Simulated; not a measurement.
# Na: a trial structure relaxed, part 3 of 4

Aim: relax Na from this start, alpha-boron type (R-3m, No. 166), and see where it ends.

DFT PBE, scalar-relativistic, plane waves, PAW. Earlier steps stand in the parts before.

## 4. The relaxation

The input, input.yaml:

```yaml
crystal:
  lattice:
    - [4.4288893404, 2.5570204529, 7.9393187705]
    - [-4.4288893404, 2.5570204529, 7.9393187705]
    - [0.0, -5.1140409058, 7.9393187705]
  atoms:
    - { symbol: Na, position: [0.1002353539, 0.4887869301, 0.1002353539] }
    - { symbol: Na, position: [0.1002353539, 0.1002353539, 0.4887869301] }
    - { symbol: Na, position: [0.4887869301, 0.1002353539, 0.1002353539] }
    - { symbol: Na, position: [0.8997646461, 0.5112130699, 0.8997646461] }
    - { symbol: Na, position: [0.5112130699, 0.8997646461, 0.8997646461] }
    - { symbol: Na, position: [0.8997646461, 0.8997646461, 0.5112130699] }
    - { symbol: Na, position: [0.2420478815, 0.641979098, 0.2420478815] }
    - { symbol: Na, position: [0.2420478815, 0.2420478815, 0.641979098] }
    - { symbol: Na, position: [0.641979098, 0.2420478815, 0.2420478815] }
    - { symbol: Na, position: [0.7579521185, 0.358020902, 0.7579521185] }
    - { symbol: Na, position: [0.358020902, 0.7579521185, 0.7579521185] }
    - { symbol: Na, position: [0.7579521185, 0.7579521185, 0.358020902] }
basis:
  ecutwfc: 420
kpoints:
  mp_grid: { grid: [6, 6, 6] }
hamiltonian:
  xc: pbe
scf:
  occupations: { method: gaussian, width: 0.1 }
output:
  forces: true
  stress: true
  eigenvalues: true
relax:
  adjacent_minimum: "off"
  f_tol: 0.01
  max_steps: 80
  cell: { stress_tol: 0.05 }
```

The log of the run:

```text
Warning: RAYON_NUM_THREADS=1 ignored (pool sized by the plan → 1); use --threads N
Engine: dft, x86_64-unknown-linux-gnu
Pseudopotentials: kind: paw
Pseudopotential: Na, paw, valence charge 9, recommended cutoff 420 eV (normal), Na.paw
Functional definition: PBE
  parameter kappa = 0.804
  parameter beta = 0.06672455060314922
  exchange = pbe_x(kappa = kappa, mu = beta*pi^2/3)
  correlation = pbe_c(beta = beta)
Crystal: 12 atoms, lattice volume = 539.465 Å³
Basis set: ecut = 420 eV, 10569 PW (Γ), exchange–correlation on 128×128×128 points (8 copies of the dense FFT grid, shifted against one another)
Bands: 66, of which v1, the nominal top of the filled ones, is band 54 counted from 1 (53 counted from 0)
Symmetry: 12 space group operations
Space group: R-3m (ITA 166), of the structure as read, at distance tolerance 8.1e-5 Å
k-points: 32 of 216
Non-local potential: Na, projectors of the file, l = 0: 3, l = 1: 2, l = 2: 1
PAW form: soft (Blöchl's): semilocal exchange-correlation on the pseudo side does not see the compensation charge
PAW one-centre angular grid: Na, 110 points (default); XC on 64 Gauss nodes
Initial density: superposition of atomic densities (neutral atoms: chi_scale 0, normalization atom), corrected by the library's trained network
Initial wavefunctions: pseudopotential atomic-orbital guess
Functional: x = pbe(κ = 0.804, μ = 0.2195149727645171), c = pbe(β = 0.06672455060314922)
SCF iter   1: F=—  HF=-17834.815876 eV  |F-HF|=—  |Δ(HF+E_count)|=         —  Δρ=7.20e-4  dr2=1.53e-2  ethr=1.77e-3  ⟨swp⟩=10.3  Hψ=9293  notcnv=0
preconditioner: auto → LDOS  [metal: Δε(μ)=0.044 eV  Ē_g=2.781 eV  σ=0.100 eV  W_gap=0.24  n_scr=70 (ndim 8)  ℏωp=5.5 eV  f_vac=0.043  D(μ)=7.19/eV (n_scr^D=32)  β→1.0]
SCF iter   2: F=—  HF=-17834.812030 eV  |F-HF|=—  |Δ(HF+E_count)|=   3.85e-3  Δρ=3.27e-4  dr2=1.30e-3  ethr=1.42e-5  ⟨swp⟩=2.3  Hψ=3276  notcnv=0  defer=2
SCF iter   3: F=—  HF=-17834.812217 eV  |F-HF|=—  |Δ(HF+E_count)|=   1.88e-4  Δρ=2.68e-4  dr2=3.28e-4  ethr=1.21e-6  ⟨swp⟩=2.0  Hψ=3643  notcnv=0  defer=2
SCF iter   4: F=—  HF=-17834.812078 eV  |F-HF|=—  |Δ(HF+E_count)|=   1.40e-4  Δρ=6.66e-5  dr2=2.35e-5  ethr=3.04e-7  ⟨swp⟩=2.0  Hψ=3699  notcnv=0  defer=2
SCF iter   5: F=—  HF=-17834.811968 eV  |F-HF|=—  |Δ(HF+E_count)|=   1.10e-4  Δρ=8.79e-6  dr2=1.85e-6  ethr=2.18e-8  ⟨swp⟩=2.0  Hψ=3334  notcnv=0  defer=2
SCF iter   6: F=-17834.811968 eV  HF=-17834.811968 eV  |F-HF|=9.27e-9  |Δ(HF+E_count)|=   2.90e-7  Δρ=2.47e-6  dr2=7.94e-8  ethr=9.26e-11  ⟨swp⟩=10.0  Hψ=10405  notcnv=0
SCF 1 converged in 6 iterations: F = -17834.811968 eV  dr2 = 7.94e-8
relax step   1: F+E_penalty+E_count = -17834.81196786 eV  Δ(F+E_penalty+E_count) = +0.000e0 eV  max|allowed force component| = 4.876e-2 eV/Å  Δτ_max = 0.0000 Å  P = +0.106 GPa  Ω = 539.465 Å³  (6 SCF iters, dr2 threshold 1.00e-7 eV, accepted)
Crystal: 12 atoms, lattice volume = 541.225 Å³
Basis set: ecut = 420 eV, 10617 PW (Γ), exchange–correlation on 128×128×128 points (8 copies of the dense FFT grid, shifted against one another)
Initial density: handed on by an earlier stage of this run
Initial wavefunctions: those handed on with the density
iter 1 solved again at ethr=1.53e-7 eV; its pass at ethr=3.10e-3 eV (dr2=1.65e-4 eV) is discarded
SCF iter   1: F=—  HF=-17834.817991 eV  |F-HF|=—  |Δ(HF+E_count)|=         —  Δρ=6.57e-5  dr2=1.53e-4  ethr=1.53e-7  ⟨swp⟩=3.0  Hψ=9476  notcnv=0
preconditioner: auto → LDOS  [metal: Δε(μ)=0.040 eV  Ē_g=2.777 eV  σ=0.100 eV  W_gap=0.22  n_scr=70 (ndim 8)  ℏωp=5.5 eV  f_vac=0.041  D(μ)=7.31/eV (n_scr^D=32)  β→1.0]
SCF iter   2: F=—  HF=-17834.817968 eV  |F-HF|=—  |Δ(HF+E_count)|=   2.26e-5  Δρ=2.24e-5  dr2=4.51e-6  ethr=1.42e-7  ⟨swp⟩=2.0  Hψ=2288  notcnv=0
SCF iter   3: F=—  HF=-17834.817852 eV  |F-HF|=—  |Δ(HF+E_count)|=   1.16e-4  Δρ=1.07e-5  dr2=1.60e-6  ethr=1.38e-10  ⟨swp⟩=8.5  Hψ=9760  notcnv=0
SCF iter   4: F=-17834.817852 eV  HF=-17834.817852 eV  |F-HF|=7.28e-8  |Δ(HF+E_count)|=   3.30e-7  Δρ=4.74e-6  dr2=7.43e-8  ethr=1.38e-10  ⟨swp⟩=3.0  Hψ=9190  notcnv=0
SCF 2 converged in 4 iterations: F = -17834.817852 eV  dr2 = 7.43e-8
relax step   2: F+E_penalty+E_count = -17834.81785159 eV  Δ(F+E_penalty+E_count) = -5.884e-3 eV  max|allowed force component| = 3.998e-2 eV/Å  Δτ_max = 0.0157 Å  P = +0.082 GPa  Ω = 541.225 Å³  energy of the carried Pulay correction = -1.675e-5 eV  (4 SCF iters, dr2 threshold 1.49e-7 eV, accepted)
Crystal: 12 atoms, lattice volume = 543.904 Å³
Basis set: ecut = 420 eV, 10651 PW (Γ), exchange–correlation on 128×128×128 points (8 copies of the dense FFT grid, shifted against one another)
iter 1 solved again at ethr=1.47e-5 eV; its pass at ethr=3.10e-3 eV (dr2=1.59e-2 eV) is discarded
SCF iter   1: F=—  HF=-17834.880020 eV  |F-HF|=—  |Δ(HF+E_count)|=         —  Δρ=7.50e-4  dr2=1.58e-2  ethr=1.47e-5  ⟨swp⟩=2.3  Hψ=11758  notcnv=0
preconditioner: auto → LDOS  [metal: Δε(μ)=0.036 eV  Ē_g=2.766 eV  σ=0.100 eV  W_gap=0.20  n_scr=70 (ndim 8)  ℏωp=5.5 eV  f_vac=0.025  D(μ)=6.35/eV (n_scr^D=26)  β→1.0]
SCF iter   2: F=—  HF=-17834.877894 eV  |F-HF|=—  |Δ(HF+E_count)|=   2.13e-3  Δρ=2.42e-4  dr2=5.84e-4  ethr=1.47e-5  ⟨swp⟩=2.0  Hψ=2302  notcnv=0
SCF iter   3: F=—  HF=-17834.878344 eV  |F-HF|=—  |Δ(HF+E_count)|=   4.50e-4  Δρ=8.31e-5  dr2=1.66e-4  ethr=5.41e-7  ⟨swp⟩=2.0  Hψ=3482  notcnv=0
SCF iter   4: F=—  HF=-17834.878322 eV  |F-HF|=—  |Δ(HF+E_count)|=   2.23e-5  Δρ=1.39e-5  dr2=2.94e-6  ethr=1.54e-7  ⟨swp⟩=2.0  Hψ=2312  notcnv=0
SCF iter   5: F=—  HF=-17834.878194 eV  |F-HF|=—  |Δ(HF+E_count)|=   1.28e-4  Δρ=7.56e-6  dr2=2.62e-7  ethr=2.72e-9  ⟨swp⟩=2.2  Hψ=3140  notcnv=0
SCF iter   6: F=-17834.878194 eV  HF=-17834.878194 eV  |F-HF|=4.82e-8  |Δ(HF+E_count)|=   3.67e-9  Δρ=3.81e-6  dr2=4.71e-8  ethr=9.25e-11  ⟨swp⟩=8.0  Hψ=9037  notcnv=0
SCF 3 converged in 6 iterations: F = -17834.878194 eV  dr2 = 4.71e-8
relax step   3: F+E_penalty+E_count = -17834.87819439 eV  Δ(F+E_penalty+E_count) = -6.034e-2 eV  max|allowed force component| = 2.573e-2 eV/Å  Δτ_max = 0.2000 Å  P = -0.048 GPa  Ω = 543.904 Å³  energy of the carried Pulay correction = -4.213e-5 eV  (6 SCF iters, dr2 threshold 9.99e-8 eV, accepted)
[... from here on, the SCF cycles and remarks between the steps are left out ...]
relax step   4: F+E_penalty+E_count = -17834.91892748 eV  Δ(F+E_penalty+E_count) = -4.073e-2 eV  max|allowed force component| = 2.588e-2 eV/Å  Δτ_max = 0.0992 Å  P = -0.102 GPa  Ω = 543.516 Å³  energy of the carried Pulay correction = -3.846e-5 eV  (5 SCF iters, dr2 threshold 2.11e-7 eV, accepted)
relax step   5: F+E_penalty+E_count = -17834.99146254 eV  Δ(F+E_penalty+E_count) = -7.254e-2 eV  max|allowed force component| = 4.127e-2 eV/Å  Δτ_max = 0.1181 Å  P = -0.137 GPa  Ω = 539.673 Å³  energy of the carried Pulay correction = -1.982e-6 eV  (5 SCF iters, dr2 threshold 5.25e-7 eV, accepted)
relax step   6: F+E_penalty+E_count = -17835.17448168 eV  Δ(F+E_penalty+E_count) = -1.830e-1 eV  max|allowed force component| = 9.498e-2 eV/Å  Δτ_max = 0.1799 Å  P = -0.104 GPa  Ω = 524.226 Å³  energy of the carried Pulay correction = +1.473e-4 eV  (5 SCF iters, dr2 threshold 8.96e-7 eV, accepted)
relax step   7: F+E_penalty+E_count = -17835.35135118 eV  Δ(F+E_penalty+E_count) = -1.769e-1 eV  max|allowed force component| = 1.370e-1 eV/Å  Δτ_max = 0.1678 Å  P = +0.033 GPa  Ω = 505.365 Å³  energy of the carried Pulay correction = +3.356e-4 eV  (5 SCF iters, dr2 threshold 6.34e-7 eV, accepted)
relax step   8: F+E_penalty+E_count = -17835.49407825 eV  Δ(F+E_penalty+E_count) = -1.427e-1 eV  max|allowed force component| = 9.654e-2 eV/Å  Δτ_max = 0.2000 Å  P = +0.051 GPa  Ω = 501.640 Å³  energy of the carried Pulay correction = +3.736e-4 eV  (5 SCF iters, dr2 threshold 1.17e-6 eV, accepted)
relax step   9: F+E_penalty+E_count = -17835.56108639 eV  Δ(F+E_penalty+E_count) = -6.701e-2 eV  max|allowed force component| = 1.843e-2 eV/Å  Δτ_max = 0.2000 Å  P = +0.039 GPa  Ω = 503.559 Å³  energy of the carried Pulay correction = +3.540e-4 eV  (5 SCF iters, dr2 threshold 5.82e-7 eV, accepted)
relax step  10: F+E_penalty+E_count = -17835.56419160 eV  Δ(F+E_penalty+E_count) = -3.105e-3 eV  max|allowed force component| = 2.676e-3 eV/Å  Δτ_max = 0.0335 Å  P = +0.003 GPa  Ω = 506.433 Å³  energy of the carried Pulay correction = +3.248e-4 eV  (6 SCF iters, dr2 threshold 2.43e-8 eV, accepted)
relax step  11: F+E_penalty+E_count = -17835.56423971 eV  Δ(F+E_penalty+E_count) = -4.811e-5 eV  max|allowed force component| = 5.939e-3 eV/Å  Δτ_max = 0.0143 Å  P = -0.001 GPa  Ω = 506.727 Å³  energy of the carried Pulay correction = +3.218e-4 eV  (6 SCF iters, accepted)
Basis set: ecut = 420 eV, 9903 PW (Γ), exchange–correlation on 120×120×120 points (8 copies of the dense FFT grid, shifted against one another)
Initial wavefunctions: pseudopotential atomic-orbital guess (no wavefunctions were taken with the density)
iter 1 solved again at ethr=3.11e-7 eV; its pass at ethr=3.10e-3 eV (dr2=3.36e-4 eV) is discarded
SCF iter   1: F=—  HF=-17835.542884 eV  |F-HF|=—  |Δ(HF+E_count)|=         —  Δρ=4.22e-4  dr2=2.04e-4  ethr=3.11e-7  ⟨swp⟩=3.0  Hψ=13622  notcnv=0
preconditioner: auto → LDOS  [metal: Δε(μ)=0.027 eV  Ē_g=2.896 eV  σ=0.100 eV  W_gap=0.15  n_scr=76 (ndim 8)  ℏωp=5.7 eV  f_vac=0.038  D(μ)=6.05/eV (n_scr^D=20)  β→1.0]
SCF iter   2: F=—  HF=-17835.564761 eV  |F-HF|=—  |Δ(HF+E_count)|=   2.19e-2  Δρ=6.11e-5  dr2=9.08e-5  ethr=1.89e-7  ⟨swp⟩=3.0  Hψ=3621  notcnv=0
SCF iter   3: F=—  HF=-17835.564679 eV  |F-HF|=—  |Δ(HF+E_count)|=   8.22e-5  Δρ=3.53e-5  dr2=2.39e-5  ethr=8.41e-8  ⟨swp⟩=2.0  Hψ=2255  notcnv=0
SCF iter   4: F=—  HF=-17835.564736 eV  |F-HF|=—  |Δ(HF+E_count)|=   5.72e-5  Δρ=2.16e-5  dr2=9.30e-6  ethr=2.21e-8  ⟨swp⟩=2.0  Hψ=2244  notcnv=0
SCF iter   5: F=—  HF=-17835.564900 eV  |F-HF|=—  |Δ(HF+E_count)|=   1.63e-4  Δρ=4.77e-6  dr2=4.28e-7  ethr=8.61e-9  ⟨swp⟩=3.0  Hψ=3578  notcnv=0
SCF iter   6: F=—  HF=-17835.564900 eV  |F-HF|=—  |Δ(HF+E_count)|=   7.33e-8  Δρ=8.54e-7  dr2=1.48e-8  ethr=3.97e-10  ⟨swp⟩=2.0  Hψ=2313  notcnv=0
SCF iter   7: F=—  HF=-17835.564900 eV  |F-HF|=—  |Δ(HF+E_count)|=   1.95e-9  Δρ=1.56e-7  dr2=3.79e-10  ethr=1.37e-11  ⟨swp⟩=2.0  Hψ=2339  notcnv=0
SCF iter   8: F=-17835.564900 eV  HF=-17835.564900 eV  |F-HF|=0.00e0  |Δ(HF+E_count)|=  2.18e-11  Δρ=5.03e-8  dr2=1.59e-11  ethr=1.00e-12  ⟨swp⟩=7.1  Hψ=7439  notcnv=0
SCF 12 converged in 8 iterations: F = -17835.564900 eV  dr2 = 1.59e-11
relax step  12: F+E_penalty+E_count = -17835.56489972 eV  Δ(F+E_penalty+E_count) = -6.600e-4 eV  max|allowed force component| = 5.917e-3 eV/Å  Δτ_max = 0.0000 Å  P = +0.018 GPa  Ω = 506.727 Å³  stress off target by 2.61e-2 GPa  SCF on the basis re-selected at this cell (its energy is not comparable with the rows above)  (8 SCF iters)
basis re-selected at this cell: Δ(F+E_penalty+E_count) = -6.600e-4 eV, ΔP = +0.019 GPa vs the last step (what re-selecting the basis moved, of the pressure what is left beyond the Pulay correction that the steps carried, after the strain that the cell walked since its last selection, with what the two solves' SCF thresholds leave and, on support functions, any second-order correction that the steps lacked; it is no measure of the basis error at this ecutwfc). The dense FFT grid was sized anew with the basis: this SCF ran on 60×60×60 points, the steps before it on 64×64×64, so part of this shift can come from that change (see relax.cell in the input reference). This SCF's stress stands 2.61e-2 GPa from its target on what of the cell is left free (relax.cell.stress_tol is 5.00e-2 GPa) and its largest allowed force component is 5.92e-3 eV/Å (relax.f_tol is 1.00e-2 eV/Å): within both
SCF converged after 8 iterations
Free energy (F): -17835.564900 eV
Harris-Foulkes:  -17835.564900 eV  (|F-HF|=0.00e0)
Internal energy: -17835.534562 eV  (E = F + TS)
E sigma→0 (E₀):  -17835.549731 eV
Entropy (-TS):   -0.030337 eV (-2.528 meV/atom)
Fermi energy:    1.226281 eV
--- Per-component energies (eV) ---
  E_band       = -2966.882321
  E_kinetic    = 1440.862097
  E_local      = -18230.158554  (includes V_loc(G=0)·N_el)
  E_nonlocal   = 1381.325817
  E_hartree    = 6754.988661
  E_xc         = -458.829383
  E_vxc        = -589.490477  (∫ρ·V_xc dr)
  E_paw        = -3158.097428  (= ΣΔE_a)
  E_vpaw       = -479.398038  (= ΣTr[D̂ρ^β])
  E_aug_tail   = -0.000366  (compensation charges beyond the density's cutoff)
  E_ewald      = -5565.625407
  E_smearing   = -0.030337  (= −TS)
  E_closure    = 0.000000  (closes the sum)
  Σ components = -17835.564900   (vs F -17835.564900, Δ=0.00e0)
--- Forces (eV/Å), atoms counted from 1 ---
  atom   1  Na     0.00512468    -0.00295874     0.00128590
  atom   2  Na     0.00000000     0.00591747     0.00128590
  atom   3  Na    -0.00512468    -0.00295874     0.00128590
  atom   4  Na    -0.00512468     0.00295874    -0.00128590
  atom   5  Na     0.00512468     0.00295874    -0.00128590
  atom   6  Na    -0.00000000    -0.00591747    -0.00128590
  atom   7  Na     0.00098559    -0.00056903    -0.00092740
  atom   8  Na     0.00000000     0.00113806    -0.00092740
  atom   9  Na    -0.00098559    -0.00056903    -0.00092740
  atom  10  Na    -0.00098559     0.00056903     0.00092740
  atom  11  Na     0.00098559     0.00056903     0.00092740
  atom  12  Na     0.00000000    -0.00113806     0.00092740
  max |Σ_I F_I| component: 1.08e-18 eV/Å
--- Stress (GPa, compression-positive) ---
        0.026095      -0.000000      -0.000000
       -0.000000       0.026095      -0.000000
       -0.000000      -0.000000       0.002559
  P = ⅓ Tr σ = 0.0182 GPa (0.182 kbar)
--- Band table (eV; the first three rows and the last of 32) ---
  k-point 0: bands = ["-51.9841", "-51.9831", "-51.9826", "-51.9826", "-51.9818", "-51.9818", "-51.9460", "-51.9452", "-51.9452", "-51.9449", "-51.9447", "-51.9447", "-23.9299", "-23.9275", "-23.9160", "-23.9131", "-23.9131", "-23.9127", "-23.9127", "-23.9079", "-23.9079", "-23.9035", "-23.9031", "-23.9031", "-23.9014", "-23.9014", "-23.8977", "-23.8970", "-23.8930", "-23.8930", "-23.8808", "-23.8745", "-23.8745", "-23.8694", "-23.8694", "-23.8691", "-23.8635", "-23.8608", "-23.8608", "-23.8599", "-23.8593", "-23.8593", "-23.8559", "-23.8559", "-23.8557", "-23.8552", "-23.8540", "-23.8540", "-1.8348", "0.6974", "0.6974", "0.7530", "0.7530", "0.7695", "0.9985", "1.6125", "1.8617", "1.9046", "1.9046", "2.0144", "2.0144", "2.4021", "2.4262", "4.1266", "4.7366", "4.8282"]
  k-point 1: bands = ["-51.9841", "-51.9833", "-51.9826", "-51.9825", "-51.9818", "-51.9818", "-51.9460", "-51.9452", "-51.9452", "-51.9449", "-51.9447", "-51.9447", "-23.9298", "-23.9277", "-23.9157", "-23.9138", "-23.9135", "-23.9131", "-23.9128", "-23.9087", "-23.9087", "-23.9040", "-23.9024", "-23.9019", "-23.9008", "-23.9005", "-23.8973", "-23.8968", "-23.8933", "-23.8927", "-23.8804", "-23.8744", "-23.8743", "-23.8702", "-23.8690", "-23.8685", "-23.8635", "-23.8614", "-23.8608", "-23.8599", "-23.8594", "-23.8593", "-23.8562", "-23.8560", "-23.8560", "-23.8552", "-23.8540", "-23.8537", "-1.7621", "-0.0092", "0.5596", "0.6655", "1.0209", "1.0842", "1.3626", "1.4253", "1.6205", "1.7175", "1.7758", "2.3161", "2.6231", "2.6347", "2.9268", "3.5559", "3.8777", "4.6837"]
  k-point 2: bands = ["-51.9840", "-51.9835", "-51.9826", "-51.9823", "-51.9819", "-51.9818", "-51.9460", "-51.9452", "-51.9452", "-51.9449", "-51.9447", "-51.9446", "-23.9295", "-23.9283", "-23.9152", "-23.9151", "-23.9141", "-23.9140", "-23.9127", "-23.9101", "-23.9094", "-23.9045", "-23.9011", "-23.9009", "-23.9000", "-23.8986", "-23.8966", "-23.8965", "-23.8938", "-23.8922", "-23.8798", "-23.8742", "-23.8739", "-23.8710", "-23.8684", "-23.8677", "-23.8635", "-23.8630", "-23.8607", "-23.8599", "-23.8598", "-23.8592", "-23.8574", "-23.8562", "-23.8561", "-23.8554", "-23.8540", "-23.8532", "-1.5475", "-0.6449", "0.5260", "0.6280", "1.0073", "1.0348", "1.3369", "1.4246", "1.4886", "1.7479", "2.6496", "2.7524", "2.9001", "2.9363", "3.3553", "3.4382", "3.7418", "4.5142"]
  k-point 31: bands = ["-51.9840", "-51.9832", "-51.9827", "-51.9827", "-51.9817", "-51.9817", "-51.9460", "-51.9453", "-51.9453", "-51.9448", "-51.9446", "-51.9446", "-23.9293", "-23.9283", "-23.9137", "-23.9137", "-23.9121", "-23.9121", "-23.9121", "-23.9099", "-23.9099", "-23.9028", "-23.9028", "-23.9016", "-23.8995", "-23.8995", "-23.8994", "-23.8981", "-23.8944", "-23.8944", "-23.8820", "-23.8737", "-23.8737", "-23.8697", "-23.8697", "-23.8686", "-23.8658", "-23.8612", "-23.8605", "-23.8605", "-23.8596", "-23.8596", "-23.8556", "-23.8556", "-23.8547", "-23.8546", "-23.8536", "-23.8536", "-1.0257", "-0.7925", "0.3457", "0.3817", "0.3817", "0.4867", "0.4867", "1.0930", "2.7125", "2.7125", "2.8153", "2.9197", "2.9197", "3.2052", "4.7881", "4.8901", "4.8901", "4.9661"]
--- Relaxed structure (11 steps of the walk, 11 accepted, 1 SCFs on fresh bases) ---
  F+E_penalty+E_count = -17835.56489972 eV   max|allowed force component| = 5.917e-3 eV/Å   (the final SCF, on the basis selected at the relaxed cell)
  cell:  # Å, volume = 506.7272 Å³
    - [4.772812591853518, 2.7555846346982644, 6.421475572403082]
    - [-4.772812591853518, 2.7555846346982644, 6.421475572403082]
    - [-6.671102586021706e-17, -5.511169269396527, 6.421475572403082]
  atoms:
    - { symbol: Na, position: [0.12674284880853043, 0.488284375187941, 0.12674284880853048] }
    - { symbol: Na, position: [0.12674284880853043, 0.12674284880853043, 0.488284375187941] }
    - { symbol: Na, position: [0.488284375187941, 0.12674284880853043, 0.12674284880853048] }
    - { symbol: Na, position: [0.8732571511914695, 0.5117156248120592, 0.8732571511914696] }
    - { symbol: Na, position: [0.5117156248120592, 0.8732571511914695, 0.8732571511914696] }
    - { symbol: Na, position: [0.8732571511914695, 0.8732571511914696, 0.5117156248120592] }
    - { symbol: Na, position: [0.29656986714013733, 0.6847962756944251, 0.29656986714013733] }
    - { symbol: Na, position: [0.29656986714013733, 0.29656986714013733, 0.6847962756944251] }
    - { symbol: Na, position: [0.6847962756944252, 0.2965698671401373, 0.2965698671401374] }
    - { symbol: Na, position: [0.7034301328598627, 0.31520372430557503, 0.7034301328598628] }
    - { symbol: Na, position: [0.315203724305575, 0.7034301328598629, 0.7034301328598628] }
    - { symbol: Na, position: [0.7034301328598628, 0.7034301328598629, 0.31520372430557486] }
```

Wall time 8.1 min (1 thread of an x86-64 CPU, shared host); peak memory 1.2 GiB.

The steps of the relaxation:

| step | E - E(step 1) (eV/cell) | largest force component (eV/Å) | pressure (GPa) | volume (Å³) |
| --- | --- | --- | --- | --- |
| 1 | 0.0000 | 0.0488 | 0.11 | 539.47 |
| 2 | -0.0059 | 0.0400 | 0.08 | 541.22 |
| 3 | -0.0662 | 0.0257 | -0.05 | 543.90 |
| 4 | -0.1070 | 0.0259 | -0.10 | 543.52 |
| 5 | -0.1795 | 0.0413 | -0.14 | 539.67 |
| 6 | -0.3625 | 0.0950 | -0.10 | 524.23 |
| 7 | -0.5394 | 0.1370 | 0.03 | 505.37 |
| 8 | -0.6821 | 0.0965 | 0.05 | 501.64 |
| 9 | -0.7491 | 0.0184 | 0.04 | 503.56 |
| 10 | -0.7522 | 0.0027 | 0.00 | 506.43 |
| 11 | -0.7523 | 0.0059 | 0.00 | 506.73 |
| 12 | -0.7529 | 0.0059 | 0.02 | 506.73 |

Step 1 is the start. Step 12 repeats the geometry before it on a plane-wave basis chosen anew for that cell, so its energy need not be comparable with the rows above.

Lengths and angles in the start's conventional setting:

|  | before | after | change |
| --- | --- | --- | --- |
| a (Å) | 8.858 | 9.546 | +7.8 % |
| b (Å) | 8.858 | 9.546 | +7.8 % |
| c (Å) | 23.818 | 19.264 | -19.1 % |
| volume (Å³/atom) | 44.96 | 42.23 | -6.1 % |
| shortest distance (Å) | 3.214 | 3.446 | +7.2 % |
| space group (0.01 Å) | R-3m | R-3m | same |

Forces and stress were held to the start's 12 operations: a distortion of lower symmetry was not tested.

(Continued in part 4 of 4.)
